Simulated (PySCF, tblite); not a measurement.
# C14H9BF2: excited states

Aim: compute the excited states of C14H9BF2 (`FB(F)c1c2ccccc2cc2ccccc12`).

Programs: tblite 0.8.0 and PySCF 2.14.0, with routines of our own; each step states its level. All values are computed. Atoms count from 0.

## 1. The starting structure

26 atoms, charge 0, multiplicity 1; geometry from: force field or distance geometry start.

## 2. Optimising the geometry with GFN2-xTB

Job settings and geometry (Å):

```
{"job": {"kind": "relax", "xc": "GFN2-xTB", "basis": "xTB"}, "charge": 0, "multiplicity": 1}
F     -1.198900     3.404800    -0.705100
B     -0.390200     2.733200     0.262100
F      0.241000     3.500900     1.327400
C     -0.163500     1.158000     0.180700
C      1.147300     0.596400     0.328800
C      2.299500     1.402700     0.480800
C      3.570700     0.830600     0.610100
C      3.726400    -0.550700     0.578400
C      2.611600    -1.375000     0.392300
C      1.321400    -0.810900     0.260800
C      0.229100    -1.651100     0.041100
C     -1.057300    -1.129800    -0.097900
C     -2.136800    -2.001900    -0.299600
C     -3.425600    -1.512100    -0.426800
C     -3.670700    -0.135500    -0.318000
C     -2.610700     0.743000    -0.100800
C     -1.271400     0.277800    -0.014400
H      2.255800     2.476000     0.495000
H      4.439400     1.462400     0.746200
H      4.709000    -0.994200     0.680600
H      2.744400    -2.439100     0.352900
H      0.382400    -2.720100    -0.012100
H     -1.964400    -3.065000    -0.366500
H     -4.261700    -2.200300    -0.583900
H     -4.678300     0.237300    -0.390300
H     -2.869600     1.785200    -0.007600
```

Run with:

```bash
OMP_NUM_THREADS=2 python excited_run.py task.json out
```

The driver reads the jobs from task.json and runs them one after another.

Output:

```text
step      E/eV     max force
  0   -1233.49340    3.491
  1   -1233.89324    2.515
  2   -1234.07773    1.843
  3   -1234.13272    1.038
  4   -1234.16849    0.532
  5   -1234.17503    0.256
  6   -1234.17971    0.133
  7   -1234.18141    0.122
  8   -1234.18420    0.136
  9   -1234.18679    0.149
 10   -1234.18957    0.130
 11   -1234.19127    0.082
 12   -1234.19218    0.078
 13   -1234.19278    0.068
 14   -1234.19337    0.057
 15   -1234.19394    0.060
 16   -1234.19445    0.051
 17   -1234.19490    0.064
 18   -1234.19532    0.055
 19   -1234.19567    0.036
 20   -1234.19595    0.030
 21   -1234.19613    0.027
 22   -1234.19623    0.016
 23   -1234.19628    0.014
 24   -1234.19630    0.012
 25   -1234.19632    0.011
 26   -1234.19634    0.009
```

Step by step:

```tsv
step	energy from step 0 (eV)	largest force (eV/Å)
0	0.0000	3.4912
1	-0.3998	2.5147
2	-0.5843	1.8432
3	-0.6393	1.0379
4	-0.6751	0.5323
5	-0.6816	0.2561
6	-0.6863	0.1328
7	-0.6880	0.1225
8	-0.6908	0.1360
9	-0.6934	0.1492
10	-0.6962	0.1301
11	-0.6979	0.0818
12	-0.6988	0.0785
13	-0.6994	0.0684
14	-0.7000	0.0573
15	-0.7005	0.0597
16	-0.7010	0.0512
17	-0.7015	0.0636
18	-0.7019	0.0553
19	-0.7023	0.0363
20	-0.7025	0.0301
21	-0.7027	0.0272
22	-0.7028	0.0162
23	-0.7029	0.0139
24	-0.7029	0.0119
25	-0.7029	0.0114
26	-0.7029	0.0094
```

Distances of close pairs at the start and the end, largest changes first:

```tsv
bond	before (Å)	after (Å)	change (Å)
B1–F2	1.457	1.323	-0.134
F0–B1	1.428	1.323	-0.105
C7–C8	1.399	1.360	-0.039
C5–C6	1.400	1.362	-0.038
C14–C15	1.394	1.362	-0.031
B1–C3	1.594	1.563	-0.030
C12–C13	1.385	1.360	-0.025
C3–C4	1.434	1.413	-0.021
```

The next job starts from the end point, and lists it.

## 3. Harmonic vibrations with GFN2-xTB

Job settings and geometry (Å):

```
{"job": {"kind": "ir", "xc": "GFN2-xTB", "basis": "xTB"}, "charge": 0, "multiplicity": 1}
F     -1.137443     3.362086    -0.573064
B     -0.377971     2.679119     0.268513
F      0.175869     3.457909     1.184003
C     -0.160313     1.132887     0.189884
C      1.135638     0.586264     0.319938
C      2.287609     1.398707     0.484653
C      3.528994     0.851789     0.611635
C      3.709399    -0.545387     0.572931
C      2.636333    -1.361734     0.394598
C      1.328778    -0.829486     0.254854
C      0.233194    -1.659894     0.045490
C     -1.051774    -1.146937    -0.094244
C     -2.163999    -2.001799    -0.305541
C     -3.422969    -1.499051    -0.415108
C     -3.635052    -0.109785    -0.309728
C     -2.590604     0.742177    -0.110920
C     -1.257118     0.266276    -0.012939
H      2.171394     2.470205     0.508287
H      4.390328     1.490285     0.739470
H      4.702553    -0.955387     0.679806
H      2.757113    -2.434591     0.350637
H      0.384138    -2.729414    -0.010035
H     -1.983884    -3.065086    -0.373004
H     -4.266259    -2.153869    -0.576412
H     -4.640588     0.276419    -0.384596
H     -2.774413     1.800909    -0.024723
```

Output:

```text
mode    cm-1     km/mol
  1      45.1      0.47
  2      49.9      0.49
  3      90.7      0.03
  4     100.5      0.01
  5     143.4      1.49
  6     207.8      1.37
  7     223.7      1.25
  8     229.5      0.94
  9     296.5      1.30
 10     312.7      3.07
 11     370.7      1.67
 12     390.7      4.09
 13     398.2      1.91
 14     447.8      1.18
 15     455.3     23.79
 16     461.1      0.30
 17     522.1      1.85
 18     530.1     21.05
 19     553.2     13.95
 20     587.0      2.12
 21     602.2     29.44
 22     619.6      0.30
 23     671.3      2.07
 24     700.2      1.16
 25     733.6      2.76
 26     755.6     41.03
 27     774.6      0.01
 28     830.6      0.08
 29     861.9     18.75
 30     873.4      2.53
 31     873.6      0.13
 32     878.2      0.99
 33     900.9      7.91
 34     916.9      0.00
 35     917.7      0.71
 36     920.3      8.17
 37     927.0      0.10
 38     927.4      0.99
 39    1081.1      0.16
 40    1082.6      0.28
 41    1133.5      0.14
 42    1163.3     32.78
 43    1172.0      1.95
 44    1186.3     15.25
 45    1188.0      0.08
 46    1224.3    265.62
 47    1226.0    327.01
 48    1252.8     74.46
 49    1265.1     36.20
 50    1292.3      3.37
 51    1293.7     33.67
 52    1329.4    175.52
 53    1352.9      0.08
 54    1396.1      4.29
 55    1414.3      9.83
 56    1429.0      0.35
 57    1442.0      9.72
 58    1476.3     14.57
 59    1516.7      6.13
 60    1539.5      7.90
 61    1564.2      5.44
 62    1607.8      1.45
 63    1623.5      0.00
 64    3065.2      8.58
 65    3073.8      0.79
 66    3074.9     23.68
 67    3083.5      5.10
 68    3083.7     59.01
 69    3093.3    120.56
 70    3093.8     23.85
 71    3117.2     16.24
 72    3117.6     30.78
```

Which atoms move in the most intense modes:

```tsv
cm⁻¹	km/mol	atoms
756	41.0	
1224	265.6	B1 56 %, F0 11 %
1226	327.0	B1 38 %
1253	74.5	B1 16 %, H25 16 %, H17 16 %
1265	36.2	H17 18 %, H25 18 %
1329	175.5	C3 27 %, B1 15 %
3084	59.0	H24 41 %, H18 17 %, H23 14 %
3093	120.6	H23 32 %, H19 19 %, H24 19 %, H18 10 %
```

## 4. Excited states: TDA BHandHLYP/def2-SVPD

The job, as its differences from that of step 3:

```diff
@@ -1,2 +1,2 @@
-{"job": {"kind": "ir", "xc": "GFN2-xTB", "basis": "xTB"}, "charge": 0, "multiplicity": 1}
+{"job": {"kind": "states", "xc": "BHandHLYP", "basis": "def2-SVPD", "tda": true, "soc": true, "nstates": 6, "ntriplets": 6, "nquad": 4}, "charge": 0, "multiplicity": 1}
 F     -1.137443     3.362086    -0.573064
```

With the program's defaults for keys left out, this is: TDA BHandHLYP/def2-SVPD excited states, vertical, gas phase, spin-orbit mean-field couplings.

Output:

```text
coarse grid: 24048 points
cycle   1  E = -762.4518742005  dE =  3.970e+00  |g| = 6.830e-01  |ddm| = 4.719e+01
cycle   2  E = -762.4929307286  dE = -4.106e-02  |g| = 6.453e-01  |ddm| = 1.042e+01
cycle   3  E = -762.5598745094  dE = -6.694e-02  |g| = 9.137e-02  |ddm| = 3.330e+00
cycle   4  E = -762.5608886739  dE = -1.014e-03  |g| = 5.921e-02  |ddm| = 9.032e-01
cycle   5  E = -762.5618417765  dE = -9.531e-04  |g| = 1.341e-02  |ddm| = 3.956e-01
cycle   6  E = -762.5618899130  dE = -4.814e-05  |g| = 2.244e-03  |ddm| = 9.195e-02
cycle   7  E = -762.5618916101  dE = -1.697e-06  |g| = 1.200e-03  |ddm| = 2.385e-02
final grid: 239680 points
cycle   8  E = -762.6527719836  dE = -5.329e-05  |g| = 3.633e-03  |ddm| = 7.358e-01
cycle   9  E = -762.6527720372  dE = -5.357e-08  |g| = 3.658e-03  |ddm| = 8.211e-02
cycle  10  E = -762.6527756052  dE = -3.568e-06  |g| = 8.407e-04  |ddm| = 2.917e-02
cycle  11  E = -762.6527757957  dE = -1.905e-07  |g| = 2.651e-04  |ddm| = 6.038e-03
cycle  12  E = -762.6527758149  dE = -1.920e-08  |g| = 7.705e-05  |ddm| = 2.836e-03
cycle  13  E = -762.6527758165  dE = -1.569e-09  |g| = 2.208e-05  |ddm| = 4.900e-04
cycle  14  E = -762.6527758166  dE = -1.719e-10  |g| = 9.798e-06  |ddm| = 1.661e-04
converged SCF energy = -762.6527758166

Singlet excitations
state   eV       nm        f     d(h-e)  d(exc)  Lambda  PR(NTO)  |dmu|/D   mu/D   main configurations
  1   3.6594   338.8   0.14289   0.038   4.058   0.851   1.145    0.286    2.935   H->L 0.93
  2   4.1850   296.3   0.01151   0.003   3.790   0.647   2.034    0.002    2.651   H-1->L 0.55, H->L+1 0.43
  3   5.1276   241.8   0.00782   0.179   4.101   0.707   1.043    0.663    3.312   H-2->L 0.96
  4   5.1334   241.5   0.00269   1.122   3.966   0.628   1.057    3.227    5.876   H->L+2 0.96
  5   5.5392   223.8   0.00375   0.070   4.101   0.672   1.084                     H->L+3 0.93
  6   5.8487   212.0   0.00018   0.521   4.760   0.408   1.062                     H->L+4 0.87

Triplet excitations (Tamm-Dancoff)
state   eV     d(h-e)  d(exc)  Lambda  PR(NTO)   main configurations
  1   2.0031   0.035   3.546   0.843   1.172   H->L 0.91
  2   3.4949   0.008   2.959   0.668   2.090   H-2->L 0.47, H->L+3 0.30
  3   3.6416   0.056   3.695   0.646   1.292   H-1->L 0.84
  4   4.0487   0.311   3.018   0.687   2.284   H->L+2 0.55, H-3->L 0.22, H-2->L+3 0.12
  5   4.0512   0.034   3.744   0.648   1.266   H->L+1 0.88
  6   4.7527   0.067   3.593   0.873   1.336   H-1->L+1 0.84
S1 - T1 = 1.6563 eV

Spin-orbit couplings |<S|Hso|T>| (cm-1)
             T1       T2       T3       T4       T5       T6
S0        0.220    0.071    0.372    0.045    0.237    0.009
S1        0.077    0.362    0.166    0.699    0.310    0.088
S2        0.208    0.014    0.014    0.351    0.020    0.220
S3        0.252    0.206    0.020    0.276    0.015    0.099
S4        1.156    0.571    0.196    0.203    1.045    0.060
S5        0.373    0.028    0.101    0.412    0.146    0.112
S6        0.399    0.582    0.269    0.502    0.677    0.036
T1 sublevels (cm-1): 0.000 0.000 0.000   radiative rates (1/s): 0.00154 0.000166 1.04e-05
```

It took 3.6 min on 2 threads of AMD EPYC 7R43, shared host; peak memory 2.5 GiB.

In short:

```tsv
quantity	value
S1 less T1	1.66 eV
```

## 5. Outcome

```
                                    quantity                  value
   strongest single infrared mode (GFN2-xTB)  1226 cm⁻¹, 327 km/mol
                zero-point energy (GFN2-xTB)         117.4 kcal/mol
S1 less T1 (step 4, TDA BHandHLYP/def2-SVPD)                1.66 eV
```

No mode is imaginary among the 72: a minimum at this level. GFN2-xTB is a fitted tight-binding method: band positions and strengths are rough. Its intensities can rank the bands wrongly. In step 4 some excited states are degenerate or nearly so. In step 4, the number of triplets below S1 is 3, and the largest singlet-triplet spin-orbit coupling is S4–T1, 1.16 cm⁻¹.
